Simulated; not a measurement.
# HoNbTe3: what a guessed cell relaxes into, part 2 of 2

Where does this trial cell of HoNbTe3 go when cell and atoms are let free?

DFT PBE, scalar-relativistic, plane waves, PAW; 4f electrons in the core of a trivalent norm-conserving potential. The steps go on from the part before.

**4. Spin check on a coarse mesh**

Input file input.yaml:

```yaml
crystal:
  lattice:
    - [5.4195024312, 0.0, 0.0]
    - [0.0, 5.4195024312, 0.0]
    - [0.0, 0.0, 5.4195024312]
  atoms:
    - { symbol: Ho, position: [0.0, 0.0, 0.0] }
    - { symbol: Nb, position: [0.5, 0.5, 0.5], spin: 1.0 }
    - { symbol: Te, position: [0.0, 0.5, 0.5] }
    - { symbol: Te, position: [0.5, 0.0, 0.5] }
    - { symbol: Te, position: [0.5, 0.5, 0.0] }
basis:
  ecutwfc: 690
kpoints:
  mp_grid: { grid: [4, 4, 4] }
hamiltonian:
  xc: pbe
  pseudopotentials:
    kind: paw
    paw: { Ho: "pseudopotentials/pbe/nc/lanthanide_3plus/Ho.nc.paw" }
scf:
  occupations: { method: gaussian, width: 0.1 }
  lower_state_search: "off"
output:
  forces: true
  stress: true
  eigenvalues: true
  populations: true
magnetization:
  spin_polarized: true
```

Started as:

```
$ dft run input.yaml --threads 1 --pin off --max-ram 2560MiB --backend cpu --events-out ev --progress --plain --runs-dir out
```

The log of the run, cut to the lines that bear on the results:

```text
[...]
SCF converged after 17 iterations
Magnetization: 0.8208 μB (36.4104 up, 35.5896 down)
Absolute magnetization: 0.8637 μB (∫|ρ↑−ρ↓|, with the PAW one-centre terms)
Spin contamination: 0.0261 ħ² per cell (⟨S²⟩ above its minimum at these occupations)
Per-site moments (μB) at R_I (Å): [(0.12585317437556498, 1.5807688544003815), (0.44586094046205255, 1.1177723764349998), (-0.0046971080591615725, 1.1177723764349998), (-0.004697108059161405, 1.1177723764349998), (-0.004697108059161497, 1.1177723764349998)]
Free energy (F): -26693.796444 eV
[...]
E sigma→0 (E₀):  -26693.780364 eV
Entropy (-TS):   -0.032160 eV (-6.432 meV/atom)
Fermi energy:    10.081464 eV
[...]
--- Forces (eV/Å), atoms counted from 1 ---
  atom   1  Ho    -0.00000000    -0.00000000     0.00000000
  atom   2  Nb     0.00000000    -0.00000000    -0.00000000
  atom   3  Te     0.00000000     0.00000000     0.00000000
  atom   4  Te    -0.00000000    -0.00000000     0.00000000
  atom   5  Te     0.00000000    -0.00000000     0.00000000
[...]
--- Stress (GPa, compression-positive) ---
       -0.105105      -0.000000       0.000000
       -0.000000      -0.105105       0.000000
        0.000000       0.000000      -0.105105
  P = ⅓ Tr σ = -0.1051 GPa (-1.051 kbar)
--- Band table (eV; the first three rows and the last of 20) ---
[...]
--- Löwdin populations: 5 sites ---
  site symbol       q [e]    m [muB]
     0     Ho     10.4110     0.2058
     1     Nb     13.0883     0.6271
     2     Te     16.0896    -0.0109
     3     Te     16.0896    -0.0109
     4     Te     16.0896    -0.0109
  spilling = 0.003222 (of n_electrons = 72.000000)
```

It took 34 s on 1 thread of Arm Neoverse V1, shared host; peak memory 0.66 GiB.

Site by site:

| atom | moment in the atom's sphere (μB) | Löwdin electrons |
| --- | --- | --- |
| Ho1 | 0.13 | 10.41 |
| Nb2 | 0.45 | 13.09 |
| Te3 | 0.00 | 16.09 |
| Te4 | 0.00 | 16.09 |
| Te5 | 0.00 | 16.09 |

The Löwdin counts miss 0.23 of the 72 electrons, which the atomic orbitals do not span, so they are no charges.

The same cell is solved with trial moments on Nb. The largest site moment that stays is 0.45 μB and the cell's total 0.82 μB. The workflow keeps spin only above 0.25 μB on a site, so spin is kept from here on.

**5. Full relaxation**

The end of the coarse run is made exact in the group found at a tolerance of 0.06 Å and reduced to its primitive cell.

input.yaml, as its differences from that of step 4:

```diff
@@ -6,4 +6,4 @@
   atoms:
-    - { symbol: Ho, position: [0.0, 0.0, 0.0] }
-    - { symbol: Nb, position: [0.5, 0.5, 0.5], spin: 1.0 }
+    - { symbol: Ho, position: [0.0, 0.0, 0.0], spin: 0.14 }
+    - { symbol: Nb, position: [0.5, 0.5, 0.5], spin: 0.49 }
     - { symbol: Te, position: [0.0, 0.5, 0.5] }
@@ -14,3 +14,3 @@
 kpoints:
-  mp_grid: { grid: [4, 4, 4] }
+  mp_grid: { grid: [8, 8, 8] }
 hamiltonian:
@@ -22,3 +22,2 @@
   occupations: { method: gaussian, width: 0.1 }
-  lower_state_search: "off"
 output:
@@ -30 +29,6 @@
   spin_polarized: true
+relax:
+  adjacent_minimum: "off"
+  f_tol: 0.01
+  max_steps: 80
+  cell: { stress_tol: 0.05 }
```

Started as:

```
$ dft run input.yaml --threads 1 --pin off --max-ram 2560MiB --backend cpu --events-out ev --progress --plain --runs-dir out
```

The log of the run, cut to the lines that bear on the results:

```text
Warning: RAYON_NUM_THREADS=1 ignored (pool sized by the plan → 1); use --threads N
Ho: read from a norm-conserving record beside PAW files; such a site has no one-centre terms, and under a hybrid no exact exchange with its core (scaled_semilocal), whatever hamiltonian.pseudopotentials.frozen_core_exchange says
[...]
[... 5 set-up lines as earlier in the session ...]
[...]
Crystal: 5 atoms, lattice volume = 159.176 Å³
Basis set: ecut = 690 eV, 6619 PW (Γ), exchange–correlation on 96×96×96 points (8 copies of the dense FFT grid, shifted against one another)
[...]
  F+E_penalty+E_count = -26693.86052258 eV   max|allowed force component| = 7.336e-30 eV/Å   (the final SCF, on the basis selected at the relaxed cell)
  cell:  # Å, volume = 158.8848 Å³
    - [5.416192554552165, 6.419766481290786e-35, 2.8086478355647186e-35]
    - [3.209883240645393e-35, 5.416192554552165, -4.012354050806741e-36]
    - [2.8086478355647186e-35, -4.012354050806741e-36, 5.416192554552165]
  atoms:
    - { symbol: Ho, position: [-1.4807093831004422e-37, -1.998957667185593e-36, -1.480709383100439e-37] }
    - { symbol: Nb, position: [0.5, 0.5, 0.5] }
    - { symbol: Te, position: [4.294057210991274e-36, 0.5, 0.5] }
    - { symbol: Te, position: [0.5, -1.628780321410483e-36, 0.5] }
    - { symbol: Te, position: [0.5, 0.5, -8.884256298602632e-37] }
--- Löwdin populations: 5 sites ---
  site symbol       q [e]    m [muB]
     0     Ho     10.3996     0.1071
     1     Nb     13.1007     0.2864
     2     Te     16.0886    -0.0098
     3     Te     16.0886    -0.0098
     4     Te     16.0886    -0.0098
  spilling = 0.003249 (of n_electrons = 72.000000)
```

Wall time 4.3 min (1 thread of Arm Neoverse V1, shared host); peak memory 1 GiB.

Step by step:

```csv
step,E - E(step 1) (eV/cell),largest force component (eV/Å),pressure (GPa),volume (Å³)
1,0.0000,0.0000,-0.07,159.18
2,0.0000,0.0000,0.03,158.88
3,0.0000,0.0000,0.03,158.88
```

Step 1 is the start. Step 3 repeats the geometry before it on a plane-wave basis chosen anew for that cell, so its energy need not be comparable with the rows above.

|  | before | after | change |
| --- | --- | --- | --- |
| a (Å) | 5.420 | 5.416 | -0.1 % |
| b (Å) | 5.420 | 5.416 | -0.1 % |
| c (Å) | 5.420 | 5.416 | -0.1 % |
| volume (Å³/atom) | 31.84 | 31.78 | -0.2 % |
| shortest distance (Å) | 2.710 | 2.708 | -0.1 % |
| space group (0.01 Å) | Pm-3m | Pm-3m | same |

The run keeps the 48 symmetry operations of the start, so it could not have lowered the symmetry.

By site:

```
atom  moment in the atom's sphere (μB)  Löwdin electrons
 Ho1                              0.06             10.40
 Nb2                              0.20             13.10
 Te3                              0.00             16.09
 Te4                              0.00             16.09
 Te5                              0.00             16.09
```

The Löwdin counts miss 0.23 of the 72 electrons, which the atomic orbitals do not span, so they are no charges.

**6. Variant: xc_grid 4**

input.yaml, as its differences from that of step 5:

```diff
@@ -2,5 +2,5 @@
   lattice:
-    - [5.4195024312, 0.0, 0.0]
-    - [0.0, 5.4195024312, 0.0]
-    - [0.0, 0.0, 5.4195024312]
+    - [5.4161925546, 0.0, 0.0]
+    - [0.0, 5.4161925546, 0.0]
+    - [0.0, 0.0, 5.4161925546]
   atoms:
@@ -13,2 +13,3 @@
   ecutwfc: 690
+  xc_grid: 4
 kpoints:
@@ -24,11 +25,5 @@
   forces: true
+  eigenvalues: true
   stress: true
-  eigenvalues: true
-  populations: true
 magnetization:
   spin_polarized: true
-relax:
-  adjacent_minimum: "off"
-  f_tol: 0.01
-  max_steps: 80
-  cell: { stress_tol: 0.05 }
```

Started as:

```
$ dft run input.yaml --threads 1 --pin off --max-ram 2560MiB --backend cpu --events-out ev --progress --plain --runs-dir out
```

The log of the run, cut to the lines that bear on the results:

```text
Warning: RAYON_NUM_THREADS=1 ignored (pool sized by the plan → 1); use --threads N
Ho: read from a norm-conserving record beside PAW files; such a site has no one-centre terms, and under a hybrid no exact exchange with its core (scaled_semilocal), whatever hamiltonian.pseudopotentials.frozen_core_exchange says
[...]
[... 5 set-up lines as earlier in the session ...]
[...]
Crystal: 5 atoms, lattice volume = 158.885 Å³
Basis set: ecut = 690 eV, 6619 PW (Γ), exchange–correlation on 192×192×192 points (64 copies of the dense FFT grid, shifted against one another)
[...]
Spin contamination: 0.0067 ħ² per cell (⟨S²⟩ above its minimum at these occupations)
Per-site moments (μB) at R_I (Å): [(0.06134526260135291, 1.579803424472522), (0.2045417802891809, 1.11708971438625), (-0.004235482059425486, 1.11708971438625), (-0.004235482059425688, 1.11708971438625), (-0.004235482059425559, 1.11708971438625)]
Free energy (F): -26693.860523 eV
[...]
E sigma→0 (E₀):  -26693.846995 eV
Entropy (-TS):   -0.027056 eV (-5.411 meV/atom)
Fermi energy:    10.078534 eV
[...]
--- Forces (eV/Å), atoms counted from 1 ---
  atom   1  Ho    -0.00000000     0.00000000     0.00000000
  atom   2  Nb     0.00000000     0.00000000     0.00000000
  atom   3  Te     0.00000000     0.00000000    -0.00000000
  atom   4  Te     0.00000000    -0.00000000    -0.00000000
  atom   5  Te     0.00000000    -0.00000000    -0.00000000
[...]
--- Stress (GPa, compression-positive) ---
        0.033570      -0.000000       0.000000
        0.000000       0.033570       0.000000
        0.000000       0.000000       0.033570
  P = ⅓ Tr σ = 0.0336 GPa (0.336 kbar)
--- Band table (eV; the first three rows and the last of 70) ---
[...]
```

Run time: 1.7 min. Hardware: 1 thread of Arm Neoverse V1, shared host; peak memory 1.2 GiB.

| run | ending | energy change | pressure (GPa) | gap (eV) | abs. moment (μB) | force (eV/Å) | cycles | time |
| --- | --- | --- | --- | --- | --- | --- | --- | --- |
| step 5 | converged | 0 | 0.0 | 0.00 | 0.41 | 0.00 | - | 4.3 min |
| variant | converged | 0.0 meV/atom | 0.0 | 0.00 | 0.41 | 0.00 | 14 | 1.7 min |

Changing the numerical grids leaves the energy as it was (0.0 meV/atom).

**7. Summary of results**

This closing draws on all 2 parts. Changes of volume or cell count from the first structure of part 1.

| quantity | value |
| --- | --- |
| symmetry at the end (tolerance 0.05 Å) | space group Pm-3m (No. 221) |
| conventional cell | a = 5.416 Å, b = 5.416 Å, c = 5.416 Å, α = 90.00°, β = 90.00°, γ = 90.00° |
| volume | 31.78 Å³/atom |
| energy over the elements | -0.06 eV/atom |
| gap on the mesh | none (metal) |
| total moment | 0.37 μB/cell |

**Reading.** The space group Pm-3m (No. 221) is kept, and the volume per atom grows by 12.6 % from the first guess. It lies below the elements, which doesn't yet make it stable: competing phases were not computed in this session. No finished test with a distortion of lower symmetry is shown, so the end may be a saddle point. The runs treat Ho, Te without spin-orbit coupling. The lanthanide's 4f electrons sit in the core of its potential, so it is trivalent by construction and shows no f bands or moments. Other magnetic orders were not searched.
